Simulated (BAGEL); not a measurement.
# CrCl2O2 (SMILES [O]=[Cr](=[O])([Cl])[Cl]) at HF/STO-3G (density fitting with qzvpp-jkfit)

What is the energy change on altering one bond length of CrCl2O2 at HF/STO-3G (density fitting with qzvpp-jkfit)? 

The results are computed with BAGEL 1.2.2.

2 further runs of the same task are left out: 1 that didn't finish, 1 set aside as unsound or not needed. Runs told in other sessions of the task aren't counted.

## Step 1: The system as given

The species is CrCl2O2 (5 atoms), meant as a singlet with charge 0. SMILES: `[O]=[Cr](=[O])([Cl])[Cl]`. The shape is that of a PBE0-D4/def2-TZVP optimisation.

Bond lengths: O1–Cr2 1.536 Å, Cr2–O3 1.536 Å, Cr2–Cl4 2.104 Å, Cr2–Cl5 2.104 Å. Angles: O1–Cr2–O3 109.0°, O1–Cr2–Cl4 109.3°, O1–Cr2–Cl5 109.3°, O3–Cr2–Cl4 109.3°, O3–Cr2–Cl5 109.3°, Cl4–Cr2–Cl5 110.7°.

## Step 2: The energy at HF/STO-3G (density fitting with qzvpp-jkfit)

The input, hf.json:

```json
{ "bagel" : [

{
  "title" : "molecule",
  "basis" : "sto-3g",
  "df_basis" : "qzvpp-jkfit",
  "angstrom" : "true",
  "geometry" : [
    { "atom" : "O", "xyz" : [       0.374570,      -0.043450,       1.565000 ] },
    { "atom" : "Cr", "xyz" : [       0.078670,      -0.072270,       0.057880 ] },
    { "atom" : "O", "xyz" : [       0.938460,      -1.162700,      -0.599050 ] },
    { "atom" : "Cl", "xyz" : [      -1.956170,      -0.516920,      -0.242370 ] },
    { "atom" : "Cl", "xyz" : [       0.564460,       1.795340,      -0.781470 ] }
  ]
},

{ "title" : "hf" },

{ "title" : "print", "file" : "orbitals.molden", "orbitals" : "true" }

]}
```

Command:

```
$ BAGEL_NUM_THREADS=1 BAGEL hf.json > hf.out
```

What it wrote:

```text
* using 1 threads per process

  ===============================================================
  ===============================================================

  *** Geometry ***

  { "atom" : "O", "xyz" : [      0.707835,     -0.082109,      2.957421 ] },
  { "atom" : "Cr", "xyz" : [      0.148665,     -0.136571,      0.109377 ] },
  { "atom" : "O", "xyz" : [      1.773432,     -2.197185,     -1.132040 ] },
  { "atom" : "Cl", "xyz" : [     -3.696626,     -0.976837,     -0.458013 ] },
  { "atom" : "Cl", "xyz" : [      1.066675,      3.392701,     -1.476764 ] },

  Number of auxiliary basis functions:      674

  Since a DF basis is specified, we compute 2- and 3-index integrals:
    o Being stored without compression. Storage requirement is 0.011 GB

  Number of basis functions:       46
  Number of electrons      :       74

    * METHOD: MOLECULE                             0.41

  *** RHF ***

  === Nuclear Repulsion ===
   491.5514948779

      * DIIS with orbital gradients will be used.

  === RHF iteration (sto-3g) ===
      0      -2087.52815479          0.05942470           0.09
      1      -2076.16531949          0.14890144           0.08
      2      -2089.15865132          0.02405422           0.08
      3      -2089.16446489          0.02450966           0.09
      4      -2089.15647638          0.02508382           0.08
      5      -2089.15981489          0.02485114           0.08
      6      -2089.30351564          0.00584563           0.08
      7      -2089.31902423          0.00205295           0.08
      8      -2089.32655133          0.00147978           0.08
      9      -2089.33098960          0.00110949           0.08
     10      -2089.33224714          0.00054478           0.08
     11      -2089.33249769          0.00019374           0.08
     12      -2089.33257617          0.00016606           0.09
     13      -2089.33264762          0.00009931           0.09
     14      -2089.33267989          0.00007508           0.08
     15      -2089.33270306          0.00004347           0.08
     16      -2089.33270814          0.00003232           0.08
     17      -2089.33271010          0.00002194           0.08
     18      -2089.33271129          0.00001036           0.08
     19      -2089.33271154          0.00000623           0.08
     20      -2089.33271155          0.00000718           0.08
     21      -2089.33271161          0.00000205           0.08
     22      -2089.33271162          0.00000163           0.08
     23      -2089.33271162          0.00000113           0.08
     24      -2089.33271163          0.00000086           0.08
     25      -2089.33271163          0.00000075           0.08
     26      -2089.33271163          0.00000033           0.08
     27      -2089.33271163          0.00000028           0.09
     28      -2089.33271163          0.00000022           0.09
     29      -2089.33271163          0.00000008           0.08
     30      -2089.33271163          0.00000005           0.09
     31      -2089.33271163          0.00000003           0.09
     32      -2089.33271163          0.00000003           0.09
     33      -2089.33271163          0.00000002           0.08
     34      -2089.33271163          0.00000002           0.08
     35      -2089.33271163          0.00000001           0.08
     36      -2089.33271163          0.00000001           0.08
    * SCF iteration converged.

    * Permanent dipole moment:
           (   -0.394461,     0.362364,    -0.290220) a.u.

    * METHOD: HF                                   3.27

    * METHOD: PRINT                                0.01

  ===============================================================
```

It took 3.9 s on 1 thread of Arm Neoverse V1, shared host; peak memory 0.11 GiB.

## Step 3: The distorted shape

The input, input.json:

```json
{ "bagel": [

{
  "title": "molecule",
  "basis": "sto-3g",
  "df_basis": "qzvpp-jkfit",
  "angstrom": "true",
  "geometry": [
    { "atom": "O", "xyz": [       0.301690,      -0.323635,       1.690922 ] },
    { "atom": "Cr", "xyz": [       0.005790,      -0.352455,       0.183802 ] },
    { "atom": "O", "xyz": [       0.865580,      -1.442885,      -0.473128 ] },
    { "atom": "Cl", "xyz": [      -2.029050,      -0.797105,      -0.116448 ] },
    { "atom": "Cl", "xyz": [       0.564460,       1.795340,      -0.781470 ] }
  ]
},

{
  "title": "hf",
  "charge": 0
},

{
  "title": "print",
  "file": "orbitals.molden",
  "orbitals": "true"
}

]}
```

Command:

```
$ BAGEL_NUM_THREADS=1 BAGEL input.json > input.out
```

What it wrote:

```text
* using 1 threads per process

  ===============================================================
  ===============================================================

  *** Geometry ***

  { "atom" : "O", "xyz" : [      0.570111,     -0.611582,      3.195379 ] },
  { "atom" : "Cr", "xyz" : [      0.010942,     -0.666043,      0.347335 ] },
  { "atom" : "O", "xyz" : [      1.635709,     -2.726657,     -0.894082 ] },
  { "atom" : "Cl", "xyz" : [     -3.834349,     -1.506310,     -0.220055 ] },
  { "atom" : "Cl", "xyz" : [      1.066675,      3.392701,     -1.476764 ] },

  Number of auxiliary basis functions:      674

  Since a DF basis is specified, we compute 2- and 3-index integrals:
    o Being stored without compression. Storage requirement is 0.011 GB

  Number of basis functions:       46
  Number of electrons      :       74

    * METHOD: MOLECULE                             0.43

  *** RHF ***

  === Nuclear Repulsion ===
   470.9137860666

      * DIIS with orbital gradients will be used.

  === RHF iteration (sto-3g) ===
      0      -2087.40851722          0.05999503           0.09
      1      -2075.72601059          0.14795002           0.09
      2      -2089.07545545          0.02734656           0.09
      3      -2089.05636739          0.02894856           0.09
      4      -2089.02845813          0.03045652           0.09
      5      -2089.11481691          0.02535063           0.09
      6      -2089.27979738          0.00518198           0.09
      7      -2089.29008944          0.00137199           0.08
      8      -2089.29382656          0.00088253           0.08
      9      -2089.29548945          0.00059143           0.09
     10      -2089.29600584          0.00027596           0.09
     11      -2089.29614238          0.00019186           0.08
     12      -2089.29624221          0.00014919           0.09
     13      -2089.29626500          0.00017273           0.09
     14      -2089.29632289          0.00008810           0.09
     15      -2089.29636488          0.00004836           0.08
     16      -2089.29637119          0.00003711           0.09
     17      -2089.29637379          0.00002001           0.09
     18      -2089.29637500          0.00001106           0.09
     19      -2089.29637533          0.00000671           0.09
     20      -2089.29637535          0.00000787           0.09
     21      -2089.29637540          0.00000312           0.08
     22      -2089.29637542          0.00000215           0.08
     23      -2089.29637543          0.00000181           0.08
     24      -2089.29637544          0.00000136           0.09
     25      -2089.29637544          0.00000095           0.08
     26      -2089.29637545          0.00000055           0.08
     27      -2089.29637545          0.00000038           0.08
     28      -2089.29637545          0.00000027           0.09
     29      -2089.29637545          0.00000027           0.09
     30      -2089.29637545          0.00000010           0.09
     31      -2089.29637545          0.00000008           0.08
     32      -2089.29637545          0.00000005           0.08
     33      -2089.29637545          0.00000003           0.09
     34      -2089.29637545          0.00000002           0.09
     35      -2089.29637545          0.00000001           0.08
    * SCF iteration converged.

    * Permanent dipole moment:
           (   -0.290506,     0.807579,    -0.493395) a.u.

    * METHOD: HF                                   3.28

    * METHOD: PRINT                                0.01

  ===============================================================
```

Run time: 3.9 s. Hardware: 1 thread of Arm Neoverse V1, shared host; peak memory 0.11 GiB.

## Step 4: Summary of results

Level: HF/STO-3G (density fitting with qzvpp-jkfit).

```
                                                           quantity           value
                                          first shape: total energy  -2089.33271 Eh
                                         first shape: dipole moment          1.55 D
                                           first shape: HOMO energy       -11.08 eV
                                           first shape: LUMO energy         2.79 eV
                                         first shape: HOMO–LUMO gap        13.87 eV
                                      distorted shape: total energy  -2089.29638 Eh
                                     distorted shape: dipole moment          2.52 D
                                       distorted shape: HOMO energy       -10.41 eV
                                       distorted shape: LUMO energy         2.16 eV
                                     distorted shape: HOMO–LUMO gap        12.57 eV
energy change with the Cr2–Cl5 bond stretched from 2.104 to 2.420 Å        0.989 eV
```

What this shows: With the Cr2–Cl5 bond stretched from 2.104 to 2.420 Å the energy rises by 0.99 eV (22.8 kcal/mol). The first shape isn't relaxed at this level, so the change isn't measured from a minimum. The minimal basis adds a large error of its own.
